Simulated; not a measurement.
# Si3P2: one candidate of a structure search, part 3 of 3

Aim: relax a trial structure of Si3P2 and see where it ends.

DFT PBE, scalar-relativistic, plane waves, PAW.

## Step 5: Full relaxation

The end of the coarse run is made exact in the group found at a tolerance of 0.06 Å and reduced to its primitive cell.

Contents of input.yaml:

```yaml
crystal:
  lattice:
    - [-2.2655681322, 2.2655681322, 3.9030953252]
    - [2.2655681322, -2.2655681322, 3.9030953252]
    - [2.2655681322, 2.2655681322, -3.9030953252]
  atoms:
    - { symbol: Si, position: [0.0, 0.0, 0.0] }
    - { symbol: Si, position: [0.3490465166, 0.3490465166, 0.0] }
    - { symbol: Si, position: [0.6509534834, 0.6509534834, 0.0] }
    - { symbol: P, position: [0.75, 0.25, 0.5] }
    - { symbol: P, position: [0.25, 0.75, 0.5] }
basis:
  ecutwfc: 420
kpoints:
  mp_grid: { grid: [12, 12, 12] }
hamiltonian:
  xc: pbe
scf:
  occupations: { method: gaussian, width: 0.1 }
output:
  forces: true
  stress: true
  eigenvalues: true
  write_density: true
  write_potential: true
  elf: true
  volumetric_format: npy
relax:
  adjacent_minimum: "off"
  f_tol: 0.01
  max_steps: 80
  cell: { stress_tol: 0.05 }
```

The run is started by

```
> dft run input.yaml --threads 1 --pin off --max-ram 2560MiB --backend cpu --events-out ev --progress --plain --runs-dir out
```

The program printed:

```text
Warning: RAYON_NUM_THREADS=1 ignored (pool sized by the plan → 1); use --threads N
Engine: dft, x86_64-unknown-linux-gnu
Pseudopotentials: kind: paw
Pseudopotential: Si, paw, valence charge 4, recommended cutoff 420 eV (normal), Si.paw
Pseudopotential: P, paw, valence charge 5, recommended cutoff 420 eV (normal), P.paw
Functional definition: PBE
  parameter kappa = 0.804
  parameter beta = 0.06672455060314922
  exchange = pbe_x(kappa = kappa, mu = beta*pi^2/3)
  correlation = pbe_c(beta = beta)
Crystal: 5 atoms, lattice volume = 80.135 Å³
Basis set: ecut = 420 eV, 1557 PW (Γ), exchange–correlation on 72×72×72 points (8 copies of the dense FFT grid, shifted against one another)
Bands: 16, of which v1, the nominal top of the filled ones, is band 11 counted from 1 (10 counted from 0)
Symmetry: 16 space group operations
Space group: I4/mmm (ITA 139), of the structure as read, at distance tolerance 4.3e-5 Å
k-points: 163 of 1728
Non-local potential: Si, projectors of the file, l = 0: 2, l = 1: 2, l = 2: 2
Non-local potential: P, projectors of the file, l = 0: 2, l = 1: 2, l = 2: 2
PAW form: soft (Blöchl's): semilocal exchange-correlation on the pseudo side does not see the compensation charge
PAW one-centre angular grid: Si, 110 points (default); XC on 64 Gauss nodes
PAW one-centre angular grid: P, 110 points (default); XC on 64 Gauss nodes
Initial density: superposition of atomic densities (neutral atoms: chi_scale 0, normalization atom), corrected by the library's trained network
Initial wavefunctions: pseudopotential atomic-orbital guess
Functional: x = pbe(κ = 0.804, μ = 0.2195149727645171), c = pbe(β = 0.06672455060314922)
SCF iter   1: F=—  HF=-3417.183111 eV  |F-HF|=—  |Δ(HF+E_count)|=         —  Δρ=3.25e-3  dr2=1.30e-2  ethr=1.77e-3  ⟨swp⟩=6.7  Hψ=17402  notcnv=0
preconditioner: auto → Kerker (q_TF=auto, 2.200 Å⁻¹)  [metal: Δε(μ)=0.004 eV  Ē_g=8.269 eV  σ=0.100 eV  W_gap=0.02  n_scr=14 (ndim 8)  ℏωp=19.5 eV  f_vac=0.000  D(μ)=1.88/eV (n_scr^D=14)]
SCF iter   2: F=—  HF=-3417.181691 eV  |F-HF|=—  |Δ(HF+E_count)|=   1.42e-3  Δρ=1.87e-3  dr2=4.21e-3  ethr=5.92e-5  ⟨swp⟩=1.5  Hψ=4104  notcnv=0
SCF iter   3: F=—  HF=-3417.181031 eV  |F-HF|=—  |Δ(HF+E_count)|=   6.60e-4  Δρ=2.28e-4  dr2=3.75e-5  ethr=1.91e-5  ⟨swp⟩=2.3  Hψ=3743  notcnv=0
SCF iter   4: F=—  HF=-3417.181042 eV  |F-HF|=—  |Δ(HF+E_count)|=   1.06e-5  Δρ=7.07e-5  dr2=5.07e-6  ethr=1.71e-7  ⟨swp⟩=2.3  Hψ=4140  notcnv=0
SCF iter   5: F=—  HF=-3417.181044 eV  |F-HF|=—  |Δ(HF+E_count)|=   1.88e-6  Δρ=1.63e-5  dr2=3.50e-7  ethr=2.30e-8  ⟨swp⟩=2.7  Hψ=4353  notcnv=0
SCF iter   6: F=-3417.181044 eV  HF=-3417.181044 eV  |F-HF|=6.09e-9  |Δ(HF+E_count)|=   7.06e-8  Δρ=3.85e-6  dr2=1.69e-8  ethr=4.55e-10  ⟨swp⟩=12.7  Hψ=21257  notcnv=0
SCF 1 converged in 6 iterations: F = -3417.181044 eV  dr2 = 1.69e-8
relax step   1: F+E_penalty+E_count = -3417.18104360 eV  Δ(F+E_penalty+E_count) = +0.000e0 eV  max|allowed force component| = 5.887e-2 eV/Å  Δτ_max = 0.0000 Å  P = +0.275 GPa  Ω = 80.135 Å³  (6 SCF iters, dr2 threshold 1.00e-7 eV, accepted)
Crystal: 5 atoms, lattice volume = 80.063 Å³
Basis set: ecut = 420 eV, 1581 PW (Γ), exchange–correlation on 72×72×72 points (8 copies of the dense FFT grid, shifted against one another)
Initial density: handed on by an earlier stage of this run
Initial wavefunctions: those handed on with the density
iter 1 solved again at ethr=9.67e-6 eV; its pass at ethr=3.10e-3 eV (dr2=2.13e-3 eV) is discarded
SCF iter   1: F=—  HF=-3417.197927 eV  |F-HF|=—  |Δ(HF+E_count)|=         —  Δρ=1.63e-3  dr2=2.20e-3  ethr=9.67e-6  ⟨swp⟩=1.6  Hψ=19362  notcnv=0
preconditioner: auto → Kerker (q_TF=auto, 2.200 Å⁻¹)  [metal: Δε(μ)=0.014 eV  Ē_g=8.255 eV  σ=0.100 eV  W_gap=0.08  n_scr=14 (ndim 8)  ℏωp=19.5 eV  f_vac=0.000  D(μ)=1.53/eV (n_scr^D=10)]
SCF iter   2: F=—  HF=-3417.197521 eV  |F-HF|=—  |Δ(HF+E_count)|=   4.06e-4  Δρ=9.69e-4  dr2=7.62e-4  ethr=9.67e-6  ⟨swp⟩=1.1  Hψ=2618  notcnv=0
SCF iter   3: F=—  HF=-3417.197316 eV  |F-HF|=—  |Δ(HF+E_count)|=   2.05e-4  Δρ=7.00e-5  dr2=2.80e-6  ethr=3.46e-6  ⟨swp⟩=2.2  Hψ=4335  notcnv=0
SCF iter   4: F=—  HF=-3417.197308 eV  |F-HF|=—  |Δ(HF+E_count)|=   7.44e-6  Δρ=2.41e-5  dr2=2.94e-7  ethr=2.27e-9  ⟨swp⟩=12.7  Hψ=21777  notcnv=0
SCF iter   5: F=-3417.197309 eV  HF=-3417.197309 eV  |F-HF|=2.22e-9  |Δ(HF+E_count)|=   1.73e-7  Δρ=2.61e-6  dr2=5.22e-9  ethr=1.34e-9  ⟨swp⟩=6.5  Hψ=16558  notcnv=0
SCF 2 converged in 5 iterations: F = -3417.197309 eV  dr2 = 5.22e-9
relax step   2: F+E_penalty+E_count = -3417.19730867 eV  Δ(F+E_penalty+E_count) = -1.627e-2 eV  max|allowed force component| = 2.848e-3 eV/Å  Δτ_max = 0.0143 Å  P = +0.243 GPa  Ω = 80.063 Å³  energy of the carried Pulay correction = +1.049e-5 eV  (5 SCF iters, dr2 threshold 5.00e-7 eV, accepted)
Crystal: 5 atoms, lattice volume = 80.239 Å³
iter 1 solved again at ethr=2.77e-7 eV; its pass at ethr=3.10e-3 eV (dr2=6.10e-5 eV) is discarded
SCF iter   1: F=—  HF=-3417.197656 eV  |F-HF|=—  |Δ(HF+E_count)|=         —  Δρ=2.73e-4  dr2=7.70e-5  ethr=2.77e-7  ⟨swp⟩=2.1  Hψ=18223  notcnv=0
preconditioner: auto → Kerker (q_TF=auto, 2.199 Å⁻¹)  [metal: Δε(μ)=0.003 eV  Ē_g=8.243 eV  σ=0.100 eV  W_gap=0.02  n_scr=14 (ndim 8)  ℏωp=19.4 eV  f_vac=0.000  D(μ)=1.52/eV (n_scr^D=10)]
SCF iter   2: F=—  HF=-3417.197633 eV  |F-HF|=—  |Δ(HF+E_count)|=   2.32e-5  Δρ=1.53e-4  dr2=2.17e-5  ethr=2.77e-7  ⟨swp⟩=1.0  Hψ=2622  notcnv=0
SCF iter   3: F=-3417.197627 eV  HF=-3417.197627 eV  |F-HF|=7.66e-8  |Δ(HF+E_count)|=   5.73e-6  Δρ=1.97e-5  dr2=3.81e-7  ethr=1.77e-9  ⟨swp⟩=10.1  Hψ=23057  notcnv=0
SCF 3 converged in 3 iterations: F = -3417.197627 eV  dr2 = 3.81e-7
relax step   3: F+E_penalty+E_count = -3417.19762702 eV  Δ(F+E_penalty+E_count) = -3.183e-4 eV  max|allowed force component| = 2.994e-3 eV/Å  Δτ_max = 0.0019 Å  P = +0.012 GPa  Ω = 80.239 Å³  energy of the carried Pulay correction = -1.511e-5 eV  (3 SCF iters, dr2 threshold 3.89e-7 eV, accepted)
Initial wavefunctions: pseudopotential atomic-orbital guess (no wavefunctions were taken with the density)
iter 1 solved again at ethr=1.66e-7 eV; its pass at ethr=3.10e-3 eV (dr2=3.65e-5 eV) is discarded
SCF iter   1: F=—  HF=-3417.197685 eV  |F-HF|=—  |Δ(HF+E_count)|=         —  Δρ=2.35e-5  dr2=3.93e-7  ethr=1.66e-7  ⟨swp⟩=3.1  Hψ=25123  notcnv=0
preconditioner: auto → Kerker (q_TF=auto, 2.199 Å⁻¹)  [metal: Δε(μ)=0.005 eV  Ē_g=8.244 eV  σ=0.100 eV  W_gap=0.03  n_scr=14 (ndim 8)  ℏωp=19.4 eV  f_vac=0.000  D(μ)=1.52/eV (n_scr^D=10)]
SCF iter   2: F=—  HF=-3417.197677 eV  |F-HF|=—  |Δ(HF+E_count)|=   8.13e-6  Δρ=1.44e-5  dr2=1.57e-7  ethr=1.79e-9  ⟨swp⟩=1.9  Hψ=3236  notcnv=0
SCF iter   3: F=—  HF=-3417.197677 eV  |F-HF|=—  |Δ(HF+E_count)|=   5.06e-8  Δρ=2.05e-6  dr2=4.26e-9  ethr=7.15e-10  ⟨swp⟩=2.1  Hψ=4430  notcnv=0
SCF iter   4: F=—  HF=-3417.197677 eV  |F-HF|=—  |Δ(HF+E_count)|=   1.72e-9  Δρ=6.01e-7  dr2=3.36e-10  ethr=1.93e-11  ⟨swp⟩=2.5  Hψ=4475  notcnv=0
SCF iter   5: F=-3417.197677 eV  HF=-3417.197677 eV  |F-HF|=3.18e-12  |Δ(HF+E_count)|=  1.05e-10  Δρ=7.63e-8  dr2=2.30e-12  ethr=1.00e-12  ⟨swp⟩=7.7  Hψ=15222  notcnv=0
SCF 4 converged in 5 iterations: F = -3417.197677 eV  dr2 = 2.30e-12
relax step   4: F+E_penalty+E_count = -3417.19767730 eV  Δ(F+E_penalty+E_count) = -5.028e-5 eV  max|allowed force component| = 2.850e-3 eV/Å  Δτ_max = 0.0000 Å  P = +0.012 GPa  Ω = 80.239 Å³  stress off target by 2.27e-2 GPa  SCF on the basis re-selected at this cell (its energy is not comparable with the rows above)  (5 SCF iters)
basis re-selected at this cell: Δ(F+E_penalty+E_count) = -5.028e-5 eV, ΔP = +0.001 GPa vs the last step (what re-selecting the basis moved, of the pressure what is left beyond the Pulay correction that the steps carried, after the strain that the cell walked since its last selection, with what the two solves' SCF thresholds leave and, on support functions, any second-order correction that the steps lacked; it is no measure of the basis error at this ecutwfc). This SCF's stress stands 2.27e-2 GPa from its target on what of the cell is left free (relax.cell.stress_tol is 5.00e-2 GPa) and its largest allowed force component is 2.85e-3 eV/Å (relax.f_tol is 1.00e-2 eV/Å): within both
SCF converged after 5 iterations
Free energy (F): -3417.197677 eV
Harris-Foulkes:  -3417.197677 eV  (|F-HF|=3.18e-12)
Internal energy: -3417.190102 eV  (E = F + TS)
E sigma→0 (E₀):  -3417.193890 eV
Entropy (-TS):   -0.007575 eV (-1.515 meV/atom)
Fermi energy:    9.203909 eV
--- Per-component energies (eV) ---
  E_band       = 74.453433
  E_kinetic    = 263.254187
  E_local      = -112.304907  (includes V_loc(G=0)·N_el)
  E_nonlocal   = 143.443619
  E_hartree    = 32.692152
  E_xc         = -290.507383
  E_vxc        = -264.481218  (∫ρ·V_xc dr)
  E_paw        = -2675.201005  (= ΣΔE_a)
  E_vpaw       = -20.842581  (= ΣTr[D̂ρ^β])
  E_aug_tail   = 0.000025  (compensation charges beyond the density's cutoff)
  E_ewald      = -778.566790
  E_smearing   = -0.007575  (= −TS)
  E_closure    = 0.000000  (closes the sum)
  Σ components = -3417.197677   (vs F -3417.197677, Δ=0.00e0)
--- Forces (eV/Å), atoms counted from 1 ---
  atom   1  Si    -0.00000000     0.00000000     0.00000000
  atom   2  Si    -0.00000000     0.00000000     0.00284980
  atom   3  Si    -0.00000000     0.00000000    -0.00284980
  atom   4  P      0.00000000    -0.00000000     0.00000000
  atom   5  P      0.00000000    -0.00000000     0.00000000
  max |Σ_I F_I| component: 7.63e-17 eV/Å
--- Stress (GPa, compression-positive) ---
        0.007153       0.000000       0.000000
        0.000000       0.007153       0.000000
        0.000000       0.000000       0.022718
  P = ⅓ Tr σ = 0.0123 GPa (0.123 kbar)
--- Band table (eV; the first three rows and the last of 163) ---
  k-point 0: bands = ["-5.4429", "0.1798", "3.0474", "3.0738", "3.0738", "3.8211", "4.2218", "4.9332", "6.4561", "6.4561", "6.7179", "7.4735", "7.4735", "8.9890", "11.4556", "15.2962"]
  k-point 1: bands = ["-5.3500", "-0.0945", "2.0937", "3.5140", "3.5674", "4.0422", "4.1169", "5.1011", "5.8399", "6.0481", "6.8505", "7.6442", "8.2033", "9.5261", "12.0628", "14.6773"]
  k-point 2: bands = ["-5.0721", "-0.6328", "1.2845", "2.9722", "3.2813", "4.5458", "4.9217", "5.0844", "5.6607", "5.8714", "7.1056", "8.5378", "9.4343", "10.1322", "13.4167", "13.5495"]
  k-point 162: bands = ["-4.4378", "-0.6738", "-0.2873", "1.1797", "2.1716", "2.1716", "7.3263", "7.3263", "8.7124", "9.1243", "9.1644", "11.2283", "11.2462", "11.2870", "11.2870", "12.6494"]
--- Relaxed structure (3 steps of the walk, 3 accepted, 1 SCFs on fresh bases) ---
  F+E_penalty+E_count = -3417.19767730 eV   max|allowed force component| = 2.850e-3 eV/Å   (the final SCF, on the basis selected at the relaxed cell)
  cell:  # Å, volume = 80.2395 Å³
    - [-2.2852940007794316, 2.2852940007794316, 3.8409963469425397]
    - [2.2852940007794316, -2.2852940007794316, 3.8409963469425397]
    - [2.2852940007794316, 2.2852940007794316, -3.8409963469425397]
  atoms:
    - { symbol: Si, position: [-9.444523075443527e-20, -9.44452307544354e-20, -1.4876521940679079e-34] }
    - { symbol: Si, position: [0.3469728471036946, 0.3469728471036946, 6.515430828497005e-35] }
    - { symbol: Si, position: [0.6530271528963053, 0.6530271528963053, 5.029787149340581e-35] }
    - { symbol: P, position: [0.7499999999999999, 0.25, 0.49999999999999994] }
    - { symbol: P, position: [0.25, 0.7499999999999999, 0.49999999999999994] }
```

Wall time 22 s (1 thread of AMD EPYC 9R45 (Zen 5), shared host); peak memory 0.55 GiB.

Step by step:

| step | energy from step 1 (eV/cell) | largest force component (eV/Å) | pressure (GPa) | volume (Å³) |
| --- | --- | --- | --- | --- |
| 1 | 0.0000 | 0.0589 | 0.27 | 80.14 |
| 2 | -0.0163 | 0.0028 | 0.24 | 80.06 |
| 3 | -0.0166 | 0.0030 | 0.01 | 80.24 |
| 4 | -0.0166 | 0.0029 | 0.01 | 80.24 |

Step 1 is the start. Step 4 repeats the geometry before it on a plane-wave basis chosen anew for that cell, so its energy need not be comparable with the rows above.

Lengths and angles in the start's conventional setting:

|  | before | after | change |
| --- | --- | --- | --- |
| a (Å) | 4.531 | 4.571 | +0.9 % |
| b (Å) | 4.531 | 4.571 | +0.9 % |
| c (Å) | 7.806 | 7.682 | -1.6 % |
| volume (Å³/atom) | 16.03 | 16.05 | +0.1 % |
| shortest distance (Å) | 2.357 | 2.351 | -0.2 % |
| space group (0.01 Å) | I4/mmm | I4/mmm | same |

Forces and stress were held to the start's 16 operations: a distortion of lower symmetry was not tested.

The maps below are laid out on this run's own conventional cell (a, b, c = 4.571, 4.571, 7.682 Å).

Density in a lattice plane of the grid's cell (edges 4.57 and 7.68 Å, at 0.000 of the third edge), which holds Si and P.

Ten even steps from '0' (0.03 e/Å³) to '9' (0.75 e/Å³):
```
23431100011343
54322223222234
33223578753223
33335874785333
44457930397544
13567974797653
01455678765541
33432233322343
76421000001246
76310000000136
76421000001246
33432233322343
01455678765541
13567974797653
44457930397544
33335874785333
33223578753223
54322223222234
23431100011343
01431000001341
```
Columns run along the first of these edges and rows up along the second, over one cell in 14 and 20 even steps from the bottom left corner. Atoms in the plane (fractional): Si at (0.00, 0.00), Si at (0.00, 0.35), Si at (0.00, 0.65), P at (0.50, 0.75), P at (0.50, 0.25).

ELF in the same plane.

Ten even steps from ' ' (0.04) to '@' (0.96):
```
++**####--..........--####**
######==--==**##**==--==####
**++==--==##%%%%%%##==--==++
++++====**##--  --##**====++
++++**##%%##      ##%%##**++
::--##%%@@@@==  ==@@@@%%##--
**--++%%%%%%%%%%%%%%%%%%++--
====++++++****##****++++++==
@@@@##==..............==##@@
@@@@%%==..          ..==%%@@
@@@@##==..............==##@@
====++++++****##****++++++==
**--++%%%%%%%%%%%%%%%%%%++--
::--##%%@@@@==  ==@@@@%%##--
++++**##%%##      ##%%##**++
++++====**##--  --##**====++
**++==--==##%%%%%%##==--==++
######==--==**##**==--==####
++**####--..........--####**
%%**####==..      ..==####**
```
Columns run along the first of these edges and rows up along the second, over one cell in 14 and 20 even steps from the bottom left corner. Atoms in the plane (fractional): Si at (0.00, 0.00), Si at (0.00, 0.35), Si at (0.00, 0.65), P at (0.50, 0.75), P at (0.50, 0.25).

Both are smooth fields of the valence electrons: close to the nuclei they are not physical.

Maxima of ELF outside the ion cores: 0.96 on the Si–Si line, 1.2 Å from Si; 0.89 on the P–Si line, 0.9 Å from P; 0.78 in the shell around Si, 1.0 Å from Si.

## Step 6: Changing settings: ecutwfc 500 eV, basis.precision f64, dispersion d3bj, eigensolver.kind davidson

Contents of input.yaml:

```yaml
crystal:
  lattice:
    - [-2.2852940008, 2.2852940008, 3.8409963469]
    - [2.2852940008, -2.2852940008, 3.8409963469]
    - [2.2852940008, 2.2852940008, -3.8409963469]
  atoms:
    - { symbol: Si, position: [0.0, 0.0, 0.0] }
    - { symbol: Si, position: [0.3469728471, 0.3469728471, 0.0] }
    - { symbol: Si, position: [0.6530271529, 0.6530271529, 0.0] }
    - { symbol: P, position: [0.75, 0.25, 0.5] }
    - { symbol: P, position: [0.25, 0.75, 0.5] }
basis:
  ecutwfc: "500 eV"
  precision: f64
kpoints:
  mp_grid: { grid: [12, 12, 12] }
hamiltonian:
  xc: pbe
  dispersion: d3bj
scf:
  occupations: { method: gaussian, width: 0.1 }
  eigensolver: { kind: davidson }
output:
  forces: true
  eigenvalues: true
  stress: true
```

The run is started by

```
> dft run input.yaml --threads 1 --pin off --max-ram 2560MiB --backend cpu --events-out ev --progress --plain --runs-dir out
```

The program printed, shortened:

```text
Warning: RAYON_NUM_THREADS=1 ignored (pool sized by the plan → 1); use --threads N
[...]
[... 4 set-up lines as earlier in the session ...]
[...]
Crystal: 5 atoms, lattice volume = 80.239 Å³
[...]
  atom   5  P     -0.00000000     0.00000000     0.00000000
[...]
--- Stress (GPa, compression-positive) ---
       -4.023450       0.000000       0.000000
        0.000000      -4.023450       0.000000
        0.000000      -0.000000      -4.146348
  P = ⅓ Tr σ = -4.0644 GPa (-40.644 kbar)
--- Band table (eV; the first three rows and the last of 163) ---
  k-point 0: bands = ["-5.4429", "0.1797", "3.0474", "3.0737", "3.0737", "3.8211", "4.2218", "4.9331", "6.4561", "6.4561", "6.7179", "7.4734", "7.4734", "8.9890", "11.4555", "15.2961"]
[...]
```

Wall time 7 s (1 thread of AMD EPYC 9R45 (Zen 5), shared host); peak memory 0.51 GiB.

| run | ending | energy change | pressure (GPa) | gap (eV) | force (eV/Å) | cycles | time |
| --- | --- | --- | --- | --- | --- | --- | --- |
| step 5 | converged | 0 | 0.0 | 0.00 | 0.00 | - | 22 s |
| variant | converged | -405.4 meV/atom (offset of the dispersion model) | -4.1 | 0.00 | 0.02 | 6 | 7 s |

Changing the cutoff, arithmetic precision, dispersion term and solver moves the energy by -405.4 meV/atom, and the pressure goes from 0.0 to -4.1 GPa.

## Step 7: What came out

What follows sums up all 3 parts. Changes of volume or cell count from the first structure of part 1.

| quantity | value |
| --- | --- |
| symmetry at the end (tolerance 0.05 Å) | space group I4/mmm (No. 139) |
| conventional cell | a = 4.571 Å, b = 4.571 Å, c = 7.682 Å, α = 90.00°, β = 90.00°, γ = 90.00° |
| volume | 16.05 Å³/atom |
| energy over the elements, black P | +0.32 eV/atom |
| gap on the mesh | none (metal) |

What this shows: The space group I4/mmm (No. 139) is kept, and the volume per atom shrinks by 19.8 % from the first guess. With a positive formation energy it can't be a ground state. No finished test with a distortion of lower symmetry is shown, so the end may be a saddle point. Where forces pass 15 eV/Å atoms stand far too close, the PAW spheres overlap strongly and those numbers are rough.
